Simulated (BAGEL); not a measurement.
# HF/3-21G (density fitting with qzvpp-jkfit) run of CH4BBrO (SMILES CB(O)Br)

Aim: the vertical singlet–triplet gap of CH4BBrO at HF/3-21G (density fitting with qzvpp-jkfit), from 2 runs. 

The results are computed with BAGEL 1.2.2.

4 further runs of the same task are left out: 3 that didn't finish, 1 set aside as unsound or not needed.

### 1 The structure to begin with

The species is CH4BBrO (8 atoms), meant as a singlet with charge 0. SMILES: `CB(O)Br`. The coordinates come from a PBE0-D4/def2-TZVP relaxation. This is one conformer, not always the lowest.

Bond lengths: C1–B2 1.554 Å, B2–O3 1.344 Å, B2–Br4 1.955 Å, C1–H5 1.091 Å, C1–H6 1.094 Å, C1–H7 1.094 Å, O3–H8 0.962 Å. Angles: C1–B2–O3 122.1°, C1–B2–Br4 119.9°, O3–B2–Br4 118.1°, B2–C1–H5 111.8°, B2–C1–H6 110.5°, B2–C1–H7 110.5°, B2–O3–H8 113.9°, H5–C1–H6 108.9°, H5–C1–H7 108.9°, H6–C1–H7 106.0°.

### 2 The energy at HF/3-21G (density fitting with qzvpp-jkfit)

hf.json reads:

```json
{ "bagel": [

{
  "title": "molecule",
  "basis": "3-21g",
  "df_basis": "qzvpp-jkfit",
  "angstrom": true,
  "geometry": [
    { "atom": "C", "xyz": [   -0.157500,    1.030000,   -0.016200 ] },
    { "atom": "B", "xyz": [    0.058600,   -0.507900,   -0.065800 ] },
    { "atom": "O", "xyz": [    0.692300,   -1.171800,    0.916700 ] },
    { "atom": "Br", "xyz": [   -0.601000,   -1.534600,   -1.593500 ] },
    { "atom": "H", "xyz": [    0.258300,    1.468600,    0.892300 ] },
    { "atom": "H", "xyz": [    0.304000,    1.509100,   -0.884400 ] },
    { "atom": "H", "xyz": [   -1.223400,    1.268900,   -0.070100 ] },
    { "atom": "H", "xyz": [    0.760700,   -2.119300,    0.765200 ] }
  ]
},
{
  "title": "hf"
},
{
  "title": "print",
  "file": "orbitals.molden",
  "orbitals": true
}

]}
```

Run with:

```
$ BAGEL_NUM_THREADS=1 BAGEL hf.json > hf.out
```

Log:

```text
* using 1 threads per process

  ===============================================================
  ===============================================================

  *** Geometry ***

  { "atom" : "C", "xyz" : [     -0.297632,      1.946418,     -0.030614 ] },
  { "atom" : "B", "xyz" : [      0.110738,     -0.959792,     -0.124344 ] },
  { "atom" : "O", "xyz" : [      1.308257,     -2.214381,      1.732312 ] },
  { "atom" : "Br", "xyz" : [     -1.135725,     -2.899974,     -3.011279 ] },
  { "atom" : "H", "xyz" : [      0.488116,      2.775252,      1.686203 ] },
  { "atom" : "H", "xyz" : [      0.574477,      2.851786,     -1.671274 ] },
  { "atom" : "H", "xyz" : [     -2.311891,      2.397873,     -0.132470 ] },
  { "atom" : "H", "xyz" : [      1.437515,     -4.004897,      1.446018 ] },

  Number of auxiliary basis functions:      565

  Since a DF basis is specified, we compute 2- and 3-index integrals:
    o Being stored without compression. Storage requirement is 0.015 GB

  Number of basis functions:       57
  Number of electrons      :       58

    * METHOD: MOLECULE                             0.29

  *** RHF ***

  === Nuclear Repulsion ===
   219.0955069581

      * DIIS with orbital gradients will be used.

  === RHF iteration (3-21g) ===
      0      -2699.00612708          0.02119523           0.07
      1      -2699.09605209          0.01141692           0.07
      2      -2699.12166740          0.00159397           0.06
      3      -2699.12258160          0.00040391           0.08
      4      -2699.12264773          0.00007467           0.07
      5      -2699.12265223          0.00001737           0.07
      6      -2699.12265250          0.00000658           0.07
      7      -2699.12265253          0.00000219           0.07
      8      -2699.12265253          0.00000067           0.07
      9      -2699.12265253          0.00000028           0.07
     10      -2699.12265253          0.00000006           0.07
     11      -2699.12265253          0.00000002           0.07
     12      -2699.12265253          0.00000001           0.07
    * SCF iteration converged.

    * Permanent dipole moment:
           (   -0.174436,     0.089113,    -0.297143) a.u.

    * METHOD: HF                                   1.16

    * METHOD: PRINT                                0.01

  ===============================================================
```

Wall time 1.6 s (1 thread of Arm Neoverse V1, shared host); peak memory 0.1 GiB.

### 3 The triplet, same level

job.json reads:

```json
{ "bagel" : [

{
  "title" : "molecule",
  "basis" : "3-21g",
  "df_basis" : "qzvpp-jkfit",
  "angstrom" : true,
  "geometry" : [
    { "atom" : "C", "xyz" : [      -0.157500,       1.030000,      -0.016200 ] },
    { "atom" : "B", "xyz" : [       0.058600,      -0.507900,      -0.065800 ] },
    { "atom" : "O", "xyz" : [       0.692300,      -1.171800,       0.916700 ] },
    { "atom" : "Br", "xyz" : [      -0.601000,      -1.534600,      -1.593500 ] },
    { "atom" : "H", "xyz" : [       0.258300,       1.468600,       0.892300 ] },
    { "atom" : "H", "xyz" : [       0.304000,       1.509100,      -0.884400 ] },
    { "atom" : "H", "xyz" : [      -1.223400,       1.268900,      -0.070100 ] },
    { "atom" : "H", "xyz" : [       0.760700,      -2.119300,       0.765200 ] }
  ]
},

{
  "title" : "uhf",
  "nopen" : 2
},

{
  "title" : "print",
  "file" : "orbitals.molden",
  "orbitals" : true
}

]}
```

Run with:

```
$ BAGEL_NUM_THREADS=1 BAGEL job.json > job.out
```

Log:

```text
* using 1 threads per process

  ===============================================================
  ===============================================================

  *** Geometry ***

  { "atom" : "C", "xyz" : [     -0.297632,      1.946418,     -0.030614 ] },
  { "atom" : "B", "xyz" : [      0.110738,     -0.959792,     -0.124344 ] },
  { "atom" : "O", "xyz" : [      1.308257,     -2.214381,      1.732312 ] },
  { "atom" : "Br", "xyz" : [     -1.135725,     -2.899974,     -3.011279 ] },
  { "atom" : "H", "xyz" : [      0.488116,      2.775252,      1.686203 ] },
  { "atom" : "H", "xyz" : [      0.574477,      2.851786,     -1.671274 ] },
  { "atom" : "H", "xyz" : [     -2.311891,      2.397873,     -0.132470 ] },
  { "atom" : "H", "xyz" : [      1.437515,     -4.004897,      1.446018 ] },

  Number of auxiliary basis functions:      565

  Since a DF basis is specified, we compute 2- and 3-index integrals:
    o Being stored without compression. Storage requirement is 0.015 GB

  Number of basis functions:       57
  Number of electrons      :       58

    * METHOD: MOLECULE                             0.28

  *** Open-shell HF ***

  === Nuclear Repulsion ===
   219.0955069581

      * DIIS with orbital gradients will be used.

  === UHF iteration (3-21g) ===
      0      -2698.70897657          0.04435994           0.15
      1      -2698.81230518          0.02373055           0.15
      2      -2698.83833788          0.01468683           0.14
      3      -2698.85043647          0.00186500           0.14
      4      -2698.85261068          0.00109329           0.13
      5      -2698.85392241          0.00090355           0.14
      6      -2698.85503932          0.00059564           0.13
      7      -2698.85551365          0.00055287           0.13
      8      -2698.85649196          0.00036178           0.14
      9      -2698.85694243          0.00017053           0.13
     10      -2698.85701623          0.00009555           0.13
     11      -2698.85702188          0.00003113           0.13
     12      -2698.85702305          0.00000940           0.13
     13      -2698.85702339          0.00000410           0.14
     14      -2698.85702358          0.00000240           0.15
     15      -2698.85702366          0.00000139           0.14
     16      -2698.85702368          0.00000092           0.13
     17      -2698.85702368          0.00000057           0.13
     18      -2698.85702368          0.00000042           0.13
     19      -2698.85702368          0.00000026           0.13
     20      -2698.85702368          0.00000014           0.14
     21      -2698.85702368          0.00000008           0.13
     22      -2698.85702368          0.00000006           0.14
     23      -2698.85702368          0.00000006           0.13
     24      -2698.85702368          0.00000005           0.14
     25      -2698.85702368          0.00000005           0.14
     26      -2698.85702368          0.00000005           0.14
     27      -2698.85702368          0.00000005           0.15
     28      -2698.85702368          0.00000005           0.14
     29      -2698.85702368          0.00000004           0.14
     30      -2698.85702368          0.00000004           0.14
     31      -2698.85702368          0.00000004           0.13
     32      -2698.85702368          0.00000003           0.13
     33      -2698.85702368          0.00000003           0.14
     34      -2698.85702368          0.00000002           0.14
     35      -2698.85702368          0.00000001           0.13
     36      -2698.85702368          0.00000001           0.13
    * SCF iteration converged.

    * S^2 (UHF) is 2.0114

    * Permanent dipole moment:
           (    0.548833,     1.295606,     1.402655) a.u.

    * METHOD: UHF                                  5.29

    * METHOD: PRINT                                0.01

  ===============================================================
```

Wall time 5.7 s (1 thread of Arm Neoverse V1, shared host); peak memory 0.1 GiB.

### 4 Outcome

Level: HF/3-21G (density fitting with qzvpp-jkfit).

```
                                        quantity           value
                           singlet: total energy  -2699.12265 Eh
                          singlet: dipole moment          0.90 D
                            singlet: HOMO energy       -11.07 eV
                            singlet: LUMO energy         4.20 eV
                          singlet: HOMO–LUMO gap        15.27 eV
                           triplet: total energy  -2698.85702 Eh
                          triplet: dipole moment          5.05 D
                                   triplet: ⟨S²⟩           2.011
vertical energy of the triplet above the singlet        7.228 eV
```

**Reading.** At this shape the triplet lies 7.23 eV (697 kJ/mol) above the singlet.
